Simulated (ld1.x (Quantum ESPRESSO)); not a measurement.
**Pseudopotential generation for neodymium: RRKJ, PBE**

Aim: build the potential from the settings below, then test how well it stands in for the atom: other configurations, scattering, ghost states and the plane-wave cutoff that it needs.

Program: ld1.x (Quantum ESPRESSO) 7.5. Reference atom: PBE, scalar-relativistic, spherical and spin-unpolarised. All values are calculated.

**1. Starting point**

Typed settings, in words:

```
element                        : neodymium (Nd, Z = 60)
type                           : norm-conserving RRKJ (Kleinman–Bylander form)
frozen core                    : [Kr] 4d10
valence charge                 : 14
reference configuration        : 4f4 5s2 5p6 5d0 6s2 6p0
partial waves                  : 5s (bound): rc 2.10 bohr; 5d (bound, empty): rc 3.90 bohr; 4f (bound): rc 1.10 bohr; 5p (bound): rc 1.75 bohr
occupied shells without a wave : 6s
local potential                : the p channel
core correction                : not asked for
```

**2. The generation run**

The input, Nd.in:

```
 &input
   title='Nd', zed=60., rel=1, dft='PBE', iswitch=3,
   config='[Xe] 4f4 5d0 6s2 6p0',
   nld=4, rlderiv=4.25, eminld=-5.0, emaxld=5.0, deld=0.02
 /
 &inputp
   pseudotype=2, tm=.false., lloc=1,
   nlcc=.false.,
   file_pseudopw='Nd.UPF', file_wfcaegen='ae.wfc', file_wfcncgen='nc.wfc', file_beta='beta', file_chi='chi'
 /
4
5S  1  0   2.00   0.00  2.10  2.10  0.0
5D  3  2   0.00   0.00  3.90  3.90  0.0
4F  4  3   4.00   0.00  1.10  1.10  0.0
5P  2  1   6.00   0.00  1.75  1.75  0.0
 &test
   configts(1)='4f4 5s2 5p6 5d0 6s2 6p0'
 /
```

On the command line:

```sh
ld1.x < Nd.in > Nd.out
```

The output, Nd.out (without the banner and most projector matrices):

```text
     Program LD1 v.7.5
     --------------------------- All-electron run ----------------------------

     Nd
     scalar relativistic calculation

     atomic number is 60.00
     dft =PBE   lsd =0 sic =0 latt =0  beta=0.20 tr2=1.0E-14
     Exchange-correlation= PBE
                           (   1   4   3   4   0   0   0)
     mesh =1257 r(mesh) = 100.04854 a.u. xmin = -7.00 dx = 0.01250
     1 Ry =  13.60569312 eV, c = 137.03599908

     n l     nl                  e(Ry)          e(Ha)          e(eV)
     1 0     1S 1( 2.00)     -3190.1189     -1595.0594    -43403.7785
     2 0     2S 1( 2.00)      -515.9784      -257.9892     -7020.2431
     2 1     2P 1( 6.00)      -461.2298      -230.6149     -6275.3515
     3 0     3S 1( 2.00)      -111.9436       -55.9718     -1523.0700
     3 1     3P 1( 6.00)       -94.6801       -47.3401     -1288.1884
     4 0     4S 1( 2.00)       -22.2614       -11.1307      -302.8824
     4 1     4P 1( 6.00)       -16.6084        -8.3042      -225.9694
     3 2     3D 1(10.00)       -70.7413       -35.3706      -962.4844
     5 0     5S 1( 2.00)        -2.9740        -1.4870       -40.4628
     5 1     5P 1( 6.00)        -1.6235        -0.8117       -22.0885
     4 2     4D 1(10.00)        -8.5754        -4.2877      -116.6739
     4 3     4F 1( 4.00)        -0.1287        -0.0644        -1.7511
     5 2     5D 1( 0.00)        -0.1409        -0.0705        -1.9173
     6 0     6S 1( 2.00)        -0.2574        -0.1287        -3.5017
     6 1     6P 1( 0.00)        -0.0905        -0.0453        -1.2318

     final scf error:  2.0E-15 reached in  33 iterations

     Etot =  -19247.976099 Ry,   -9623.988049 Ha, -261882.056035 eV

     Ekin =   20487.125564 Ry,   10243.562782 Ha,  278741.543393 eV
     Encl =  -46749.361189 Ry,  -23374.680594 Ha, -636057.462031 eV
     Eh   =    7458.516287 Ry,    3729.258143 Ha,  101478.283748 eV
     Exc  =    -444.256760 Ry,    -222.128380 Ha,   -6044.421145 eV

     normalization and overlap integrals

     s(1S/1S) =  1.000000  <r> =   0.0236  <r2> =    0.0008  r(max) =   0.0151
     s(2S/2S) =  1.000000  <r> =   0.1010  <r2> =    0.0120  r(max) =   0.0857
     s(2P/2P) =  1.000000  <r> =   0.0888  <r2> =    0.0096  r(max) =   0.0693
     s(3S/3S) =  1.000000  <r> =   0.2663  <r2> =    0.0810  r(max) =   0.2449
     s(3P/3P) =  1.000000  <r> =   0.2645  <r2> =    0.0811  r(max) =   0.2389
     s(4S/4S) =  1.000000  <r> =   0.6073  <r2> =    0.4161  r(max) =   0.5659
     s(4P/4P) =  1.000000  <r> =   0.6431  <r2> =    0.4703  r(max) =   0.5875
     s(3D/3D) =  1.000000  <r> =   0.2417  <r2> =    0.0688  r(max) =   0.1956
     s(5S/5S) =  1.000000  <r> =   1.4729  <r2> =    2.4409  r(max) =   1.3240
     s(5P/5P) =  1.000000  <r> =   1.7289  <r2> =    3.3995  r(max) =   1.5003
     s(4D/4D) =  1.000000  <r> =   0.7070  <r2> =    0.5802  r(max) =   0.6176
     s(4F/4F) =  1.000001  <r> =   1.1296  <r2> =    1.8440  r(max) =   0.6657
     s(5D/5D) =  1.000000  <r> =   3.3226  <r2> =   13.7749  r(max) =   2.2382
     s(6S/6S) =  1.000000  <r> =   4.4360  <r2> =   22.3352  r(max) =   3.7835
     s(6P/6P) =  1.000000  <r> =   6.1391  <r2> =   43.2793  r(max) =   5.0438

     ------------------------ End of All-electron run ------------------------

     --------------------- Generating NC pseudopotential ---------------------

      Generating local pot.: lloc=1, matching radius rcloc =   1.7500

      Wfc   5S  rcut= 2.076  Estimated cut-off energy=       30.80 Ry
      This function has    0 nodes for 0 < r <    2.076

      Wfc   5D  rcut= 3.879  Estimated cut-off energy=       15.52 Ry
      This function has    0 nodes for 0 < r <    3.879

      Wfc   4F  rcut= 1.111  Estimated cut-off energy=      238.48 Ry
      This function has    0 nodes for 0 < r <    1.111

     ------------------- End of pseudopotential generation -------------------

     [... the all-electron block is printed once more ...]


     Computing logarithmic derivative in   4.26066
     Message from routine compute phi:
     negative determinant

      ld=  -0.161750 f2ae  0.076325 faenor  0.570907

       Warning: n=3, l=1 expected 1 nodes, found 0
       Setting wfc to zero for this iteration
       (This warning will only be printed once per wavefunction)

     Computing logarithmic derivative in   4.26066
     Computing the partial wave expansion
     R is outside the sphere for l=    0 j= 0.00
       no projector for channel:   1
     R is outside the sphere for l=    2 j= 0.00
     R is outside the sphere for l=    3 j= 0.00

     ---------------------- Testing the pseudopotential ----------------------

     Nd
     scalar relativistic calculation

     atomic number is 60.00   valence charge is 14.00
     dft =PBE   lsd =0 sic =0 latt =0  beta=0.20 tr2=1.0E-14
     mesh =1257 r(mesh) = 100.04854 xmin = -7.00 dx = 0.01250

     n l     nl             e AE (Ry)        e PS (Ry)    De AE-PS (Ry)
     4 3     4F   1( 4.00)       -0.12871       -0.12871        0.00000
     1 0     5S   1( 2.00)       -2.97396       -2.97396       -0.00000
     2 1     5P   1( 6.00)       -1.62347       -1.62348        0.00001
     3 2     5D   1( 0.00)       -0.14092       -0.14092        0.00000
     2 0     6S   1( 2.00)       -0.25737       -0.26804        0.01067  !
     3 1     6P   1( 0.00)       -0.09054       -0.09054        0.00000

     eps = 6.7E-15  iter = 19

     Etot =  -19247.976099 Ry,   -9623.988049 Ha, -261882.056035 eV
     Etotps =  -113.128538 Ry,     -56.564269 Ha,   -1539.192167 eV

     Ekin =     102.478164 Ry,      51.239082 Ha,    1394.286453 eV
     Encl =    -224.857478 Ry,    -112.428739 Ha,   -3059.341843 eV
     Ehrt =     100.500474 Ry,      50.250237 Ha,    1367.378606 eV
     Ecxc =     -13.734731 Ry,      -6.867365 Ha,    -186.870531 eV
     Epseu=     -77.514967 Ry,     -38.757483 Ha,   -1054.644852 eV

     ---------------------- End of pseudopotential test ----------------------
```

Run time: 3 s. Hardware: 1 thread of Neoverse-N1, shared host. This counts the later configuration tests of the new file too.

Partial waves on a coarse radial grid (AE all-electron, PS pseudo):

| r (bohr) | 5d AE | 5d PS |
| --- | --- | --- |
| 0.195 | 0.1285 | 0.0018 |
| 0.390 | -0.1571 | 0.0138 |
| 0.585 | -0.2271 | 0.0438 |
| 0.780 | -0.0948 | 0.0954 |
| 0.975 | 0.0890 | 0.1674 |
| 1.170 | 0.2540 | 0.2536 |
| 1.365 | 0.3806 | 0.3451 |
| 1.560 | 0.4685 | 0.4316 |
| 1.755 | 0.5240 | 0.5041 |
| 1.950 | 0.5544 | 0.5564 |
| 2.145 | 0.5666 | 0.5861 |
| 2.340 | 0.5661 | 0.5945 |
| 2.535 | 0.5572 | 0.5861 |
| 2.730 | 0.5428 | 0.5664 |
| 2.925 | 0.5251 | 0.5409 |
| 3.120 | 0.5055 | 0.5142 |
| 3.315 | 0.4851 | 0.4888 |
| 3.510 | 0.4644 | 0.4654 |
| 3.705 | 0.4436 | 0.4437 |
| 3.900 | 0.4229 | 0.4229 |
| 4.095 | 0.4024 | 0.4024 |
| 4.290 | 0.3821 | 0.3821 |
| 4.485 | 0.3621 | 0.3621 |
| 4.680 | 0.3424 | 0.3424 |
| 4.875 | 0.3232 | 0.3232 |
| 5.070 | 0.3046 | 0.3046 |

**3. Transferability test**

The input, Nd.test.in:

```
 &input
   title='Nd', zed=60., rel=1, dft='PBE', iswitch=2,
   config='[Xe] 4f4 5d0 6s2 6p0'
 /
 &test
   file_pseudo='Nd.UPF', nconf=8,
   configts(1)='4f4 5s2 5p6 5d0 6s2 6p0',
   configts(2)='4f4 5s2 5p6 5d0 6s1 6p0',
   configts(3)='4f4 5s2 5p6 5d0 6s0 6p0',
   configts(4)='4f3 5s2 5p6 5d0 6s0 6p0',
   configts(5)='4f4 5s2 5p6 5d0 6s0 6p1',
   configts(6)='4f4 5s2 5p6 5d0 6s1 6p1',
   configts(7)='4f4 5s2 5p6 5d1 6s0 6p0',
   configts(8)='4f2 5s2 5p6 5d0 6s0 6p0'
 /
```

On the command line:

```sh
ld1.x < Nd.test.in > Nd.test.out
```

Nd.test.out, the pseudopotential blocks, each with the warnings that came before it:

```text
     Warning: n=3, l=1 expected 1 nodes, found 0
     ---------------------- Testing the pseudopotential ----------------------

     Nd
     scalar relativistic calculation

     atomic number is 60.00   valence charge is 14.00
     dft =PBE   lsd =0 sic =0 latt =0  beta=0.20 tr2=1.0E-14
     mesh =1257 r(mesh) = 100.04854 xmin = -7.00 dx = 0.01250

     n l     nl             e AE (Ry)        e PS (Ry)    De AE-PS (Ry)
     4 3     4F   1( 4.00)       -0.12871       -0.12871        0.00000
     1 0     5S   1( 2.00)       -2.97396       -2.97396       -0.00000
     2 1     5P   1( 6.00)       -1.62347       -1.62348        0.00001
     3 2     5D   1( 0.00)       -0.14092       -0.14092        0.00000
     2 0     6S   1( 2.00)       -0.25737       -0.26804        0.01067  !
     3 1     6P   1( 0.00)       -0.09054       -0.09054        0.00000

     eps = 2.4E-15  iter = 20

     Etot =  -19247.976098 Ry,   -9623.988049 Ha, -261882.056035 eV
     Etotps =  -113.128538 Ry,     -56.564269 Ha,   -1539.192167 eV

     Ekin =     102.478164 Ry,      51.239082 Ha,    1394.286452 eV
     Encl =    -224.857478 Ry,    -112.428739 Ha,   -3059.341844 eV
     Ehrt =     100.500474 Ry,      50.250237 Ha,    1367.378607 eV
     Ecxc =     -13.734731 Ry,      -6.867365 Ha,    -186.870532 eV
     Epseu=     -77.514967 Ry,     -38.757483 Ha,   -1054.644850 eV

     ---------------------- End of pseudopotential test ----------------------

     ---------------------- Testing the pseudopotential ----------------------

     Nd
     [...]
     n l     nl             e AE (Ry)        e PS (Ry)    De AE-PS (Ry)
     4 3     4F   1( 4.00)       -0.56207       -0.57264        0.01057  !
     1 0     5S   1( 2.00)       -3.41257       -3.42224        0.00967  !
     2 1     5P   1( 6.00)       -2.06109       -2.07044        0.00935  !
     3 2     5D   1( 0.00)       -0.53759       -0.54386        0.00627  !
     2 0     6S   1( 1.00)       -0.60255       -0.62190        0.01934  !
     3 1     6P   1( 0.00)       -0.38499       -0.38499        0.00000

     eps = 5.0E-15  iter = 18

     Etot =  -19247.549946 Ry,   -9623.774973 Ha, -261876.257938 eV
     Etotps =  -112.687501 Ry,     -56.343751 Ha,   -1533.191560 eV
     dEtot_ae =       0.426152 Ry
     dEtot_ps =       0.441036 Ry,   Delta E=      -0.014884 Ry

     [...]
     ---------------------- End of pseudopotential test ----------------------

     ---------------------- Testing the pseudopotential ----------------------

     Nd
     [...]
     n l     nl             e AE (Ry)        e PS (Ry)    De AE-PS (Ry)
     4 3     4F   1( 4.00)       -1.07123       -1.09876        0.02753  !
     1 0     5S   1( 2.00)       -3.92700       -3.95070        0.02370  !
     2 1     5P   1( 6.00)       -2.57111       -2.59336        0.02225  !
     3 2     5D   1( 0.00)       -0.99726       -1.01129        0.01403  !
     2 0     6S   1( 0.00)       -0.98448       -1.01724        0.03277  !
     3 1     6P   1( 0.00)       -0.70745       -0.21223       -0.49521  !

     eps = 1.1E-15  iter = 22

     Etot =  -19246.757139 Ry,   -9623.378569 Ha, -261865.471244 eV
     Etotps =  -111.868975 Ry,     -55.934487 Ha,   -1522.054942 eV
     dEtot_ae =       1.218960 Ry
     dEtot_ps =       1.259563 Ry,   Delta E=      -0.040603 Ry

     [...]
     ---------------------- End of pseudopotential test ----------------------

     ---------------------- Testing the pseudopotential ----------------------

     Nd
     [...]
     n l     nl             e AE (Ry)        e PS (Ry)    De AE-PS (Ry)
     4 3     4F   1( 3.00)       -2.26253       -2.30281        0.04028  !
     1 0     5S   1( 2.00)       -4.95712       -4.99160        0.03449  !
     2 1     5P   1( 6.00)       -3.53154       -3.55424        0.02270  !
     3 2     5D   1( 0.00)       -1.77290       -1.76083       -0.01207  !
     2 0     6S   1( 0.00)       -1.56798       -1.63178        0.06380  !
     3 1     6P   1( 0.00)       -1.21126       -0.38435       -0.82692  !

     eps = 8.8E-15  iter = 13

     Etot =  -19245.107187 Ry,   -9622.553593 Ha, -261843.022501 eV
     Etotps =  -110.186707 Ry,     -55.093354 Ha,   -1499.166525 eV
     dEtot_ae =       2.868912 Ry
     dEtot_ps =       2.941830 Ry,   Delta E=      -0.072919 Ry

     [...]
     ---------------------- End of pseudopotential test ----------------------

     BEWARE! Errors in PS-KS equations
     Warning: n=3, l=2 expected 0 nodes, found 1
     ---------------------- Testing the pseudopotential ----------------------

     Nd
     [...]
     n l     nl             e AE (Ry)        e PS (Ry)    De AE-PS (Ry)
     4 3     4F   1( 4.00)       -0.64523       -1.09876        0.45353  !
     1 0     5S   1( 2.00)       -3.49875       -3.95070        0.45195  !
     2 1     5P   1( 6.00)       -2.14522       -2.59336        0.44815  !
     3 2     5D   1( 0.00)       -0.60250       -0.60250        0.00000
     2 0     6S   1( 0.00)       -0.65042       -0.42588       -0.22454  !
     3 1     6P   1( 1.00)       -0.43113       -0.05207       -0.37906  !

     eps = 8.0E-15  iter = 34

     Etot =  -19247.331379 Ry,   -9623.665690 Ha, -261873.284183 eV
     Etotps =  -111.921043 Ry,     -55.960521 Ha,   -1522.763358 eV
     dEtot_ae =       0.644719 Ry
     dEtot_ps =       1.207495 Ry,   Delta E=      -0.562776 Ry

     [...]
     ---------------------- End of pseudopotential test ----------------------

     BEWARE! Errors in PS-KS equations
     ---------------------- Testing the pseudopotential ----------------------

     Nd
     [...]
     n l     nl             e AE (Ry)        e PS (Ry)    De AE-PS (Ry)
     4 3     4F   1( 4.00)       -0.21554       -0.57264        0.35710  !
     1 0     5S   1( 2.00)       -3.06455       -3.42224        0.35769  !
     2 1     5P   1( 6.00)       -1.71305       -2.07045        0.35739  !
     3 2     5D   1( 0.00)       -0.20814       -0.20814        0.00000
     2 0     6S   1( 1.00)       -0.30609       -0.62190        0.31581  !
     3 1     6P   1( 1.00)       -0.13081       -0.13081        0.00000

     eps = 8.9E-15  iter = 32

     Etot =  -19247.805062 Ry,   -9623.902531 Ha, -261879.728970 eV
     Etotps =  -112.818315 Ry,     -56.409157 Ha,   -1534.971370 eV
     dEtot_ae =       0.171036 Ry
     dEtot_ps =       0.310223 Ry,   Delta E=      -0.139187 Ry

     [...]
     ---------------------- End of pseudopotential test ----------------------

     ---------------------- Testing the pseudopotential ----------------------

     Nd
     [...]
     n l     nl             e AE (Ry)        e PS (Ry)    De AE-PS (Ry)
     4 3     4F   1( 4.00)       -0.43458       -0.46643        0.03185  !
     1 0     5S   1( 2.00)       -3.27773       -3.30235        0.02461  !
     2 1     5P   1( 6.00)       -1.93466       -1.95581        0.02115  !
     3 2     5D   1( 1.00)       -0.45042       -0.46442        0.01400  !
     2 0     6S   1( 0.00)       -0.54293       -0.56490        0.02197  !
     3 1     6P   1( 0.00)       -0.34061       -0.34061        0.00000

     eps = 6.3E-15  iter = 23

     Etot =  -19247.470955 Ry,   -9623.735477 Ha, -261875.183201 eV
     Etotps =  -112.598158 Ry,     -56.299079 Ha,   -1531.975990 eV
     dEtot_ae =       0.505144 Ry
     dEtot_ps =       0.530379 Ry,   Delta E=      -0.025235 Ry

     [...]
     ---------------------- End of pseudopotential test ----------------------

     ---------------------- Testing the pseudopotential ----------------------

     Nd
     [...]
     n l     nl             e AE (Ry)        e PS (Ry)    De AE-PS (Ry)
     4 3     4F   1( 2.00)       -3.65761       -3.68257        0.02496  !
     1 0     5S   1( 2.00)       -6.10296       -6.14798        0.04501  !
     2 1     5P   1( 6.00)       -4.59840       -4.61674        0.01834  !
     3 2     5D   1( 0.00)       -2.66043       -2.59742       -0.06301  !
     2 0     6S   1( 0.00)       -2.22869       -2.34784        0.11915  !
     3 1     6P   1( 0.00)       -1.79880       -1.82477        0.02597  !

     eps = 6.5E-15  iter = 13

     Etot =  -19242.158684 Ry,   -9621.079342 Ha, -261802.906073 eV
     Etotps =  -107.205412 Ry,     -53.602706 Ha,   -1458.603939 eV
     dEtot_ae =       5.817415 Ry
     dEtot_ps =       5.923126 Ry,   Delta E=      -0.105711 Ry

     [...]
     ---------------------- End of pseudopotential test ----------------------
```

2 tests gave no usable energy difference (4f4 5s2 5p6 5d0 6s0 6p1; 4f4 5s2 5p6 5d0 6s1 6p1).

Energies count from the reference configuration 4f4 5s2 5p6 5d0 6s2 6p0; the error is all-electron less pseudo.

```csv
valence configuration,charge,ΔE all-electron (eV),error AE − PS (meV)
4f4 5s2 5p6 5d0 6s1 6p0,+1,5.798,-203
4f4 5s2 5p6 5d0 6s0 6p0,+2,16.585,-552
4f3 5s2 5p6 5d0 6s0 6p0,+3,39.034,-992
4f4 5s2 5p6 5d1 6s0 6p0,+1,6.873,-343
4f2 5s2 5p6 5d0 6s0 6p0,+4,79.150,-1438
```

**4. Logarithmic derivatives**

Taken from the files of the generation run. The phase is arctan(r·u′/u) with u = r·R, unwrapped, with energies in Ry. A pole is an energy at which the radial function vanishes at the test radius. The pseudo phase is shifted by a multiple of π to meet the all-electron one at the reference energy. Levels narrower than the energy grid can be missing from the poles. The last column is the largest difference on the grid between −1 and +1 Ry.

| channel | radius (bohr) | reference (Ry) | poles AE | poles PS | window around the reference with phases within 0.05 rad (Ry) | largest difference near zero (rad) |
| --- | --- | --- | --- | --- | --- | --- |
| s | 4.26 | -2.97 | -2.97, 0.47, 3.85 | -2.97, 0.40, 3.32 | below -0.5 | 0.130 |
| p | 4.26 | -1.62 | -1.61, 1.12, 4.70 | -1.61, 1.10, 4.55 | below 2.3 | 0.016 |
| d | 4.26 | -0.14 | 0.07, 2.38 | 0.07, 2.69 | below 0.7 | 0.268 |
| f | 4.26 | -0.13 | -0.12, 1.66, 4.35 | -0.12, 1.70, 4.62 | below 2.4 | 0.034 |

Phases (rad) along the scan:

| E (Ry) | d AE | d PS | s AE | s PS |
| --- | --- | --- | --- | --- |
| -5.00 | 1.465 | 1.465 | 1.460 | 1.460 |
| -4.48 | 1.459 | 1.459 | 1.453 | 1.453 |
| -3.96 | 1.451 | 1.451 | 1.445 | 1.445 |
| -3.44 | 1.442 | 1.442 | 1.434 | 1.434 |
| -2.92 | 1.431 | 1.431 | -1.712 | -1.712 |
| -2.40 | 1.416 | 1.416 | -1.739 | -1.739 |
| -1.88 | 1.395 | 1.395 | -1.769 | -1.770 |
| -1.36 | 1.360 | 1.360 | -1.823 | -1.823 |
| -0.84 | 1.288 | 1.289 | -1.961 | -1.965 |
| -0.32 | 0.851 | 0.853 | -3.152 | -3.283 |
| 0.20 | -1.682 | -1.678 | -4.596 | -4.625 |
| 0.72 | -2.086 | -2.039 | -4.779 | -4.808 |
| 1.24 | -4.119 | -3.912 | -4.923 | -5.000 |
| 1.76 | -4.580 | -4.529 | -5.417 | -6.407 |
| 2.28 | -4.697 | -4.658 | -7.417 | -7.630 |
| 2.80 | -4.773 | -4.724 | -7.713 | -7.783 |
| 3.32 | -4.869 | -4.777 | -7.802 | -7.854 |
| 3.84 | -5.189 | -4.840 | -7.853 | -7.913 |
| 4.36 | -7.359 | -4.964 | -7.896 | -8.004 |
| 4.88 | -7.705 | -5.574 | -7.946 | -8.452 |

**5. Cutoff and ghost test in a Bessel basis**

A separate test, outside the generator: the pseudo-atom's Hamiltonian at the reference potential is diagonalised in spherical Bessel functions j_l(qr) that vanish at 20 bohr, with q² up to the cutoff.

All-electron valence levels (Ry): 5s -2.9740, 6s -0.2574, 5d -0.1409, 4f -0.1287, 5p -1.6235, 6p -0.0905. The lowest levels of each channel (Ry) by cutoff; the last column sums, over occupied levels, occupation times the distance from the level at 400 Ry. A positive value at high cutoff is not a bound level.

| cutoff (Ry) | s #1 | s #2 | d #1 | f #1 | p #1 | p #2 | Σ f·Δε (mRy) |
| --- | --- | --- | --- | --- | --- | --- | --- |
| 8 | -2.6858 | -0.2427 | -0.1376 | 0.0890 | -1.5505 | -0.0860 | 1935.9 |
| 21 | -2.9686 | -0.2669 | -0.1409 | 0.0890 | -1.6023 | -0.0895 | 1011.1 |
| 45 | -2.9739 | -0.2680 | -0.1409 | 0.0889 | -1.6219 | -0.0909 | 880.6 |
| 90 | -2.9740 | -0.2680 | -0.1409 | 0.0889 | -1.6235 | -0.0910 | 871.0 |
| 160 | -2.9740 | -0.2680 | -0.1409 | -0.1251 | -1.6235 | -0.0910 | 14.8 |
| 180 | -2.9740 | -0.2680 | -0.1409 | -0.1279 | -1.6235 | -0.0910 | 3.5 |
| 230 | -2.9740 | -0.2680 | -0.1409 | -0.1286 | -1.6235 | -0.0910 | 0.9 |
| 300 | -2.9740 | -0.2680 | -0.1409 | -0.1288 | -1.6235 | -0.0910 | 0.2 |
| 400 | -2.9740 | -0.2680 | -0.1409 | -0.1288 | -1.6235 | -0.0910 | 0.0 |

The sum stays within 10 mRy from 180 Ry and within 1 mRy from 230 Ry. The sum leaves out empty levels, which can need more. Ghost test: no level below the all-electron spectrum of its channel (s, d, f, p tested).

**6. Results**

| quantity | value |
| --- | --- |
| cutoffs for 10 and 1 mRy, occupied levels | 180 Ry and 230 Ry |
| bound ghosts | none found |
| largest miss of a reference level | 145 meV (6s) |
| largest test error (AE − PS) | -1438 meV, for 4f2 5s2 5p6 5d0 6s0 6p0 (2 tests unsolved) |
| largest phase difference near zero energy, channels read | 0.268 rad |

What this shows: Already in the reference configuration the 6s level is off by 145 meV; it has no partial wave or projector of its own. By total energies transferability is poor: the largest error is 1438 meV on 79.1 eV, for 4f2 5s2 5p6 5d0 6s0 6p0. That test lies far up in energy; among those under 40 eV, nearer to bonding, the largest error is 992 meV. Of the tests 2 gave no usable energy difference, which is a warning in itself. The potential is very hard: the looser tolerance needs 180 Ry. The slowest occupied level is 4f: taken alone it needs 180 Ry to come within 1 mRy, against 55 Ry for 5p. The Bessel-basis test finds no level below the valence levels. Of the channels read, d scatters worst near zero energy, by up to 0.27 rad. These are tests on the free atom; a crystal test is still owed.
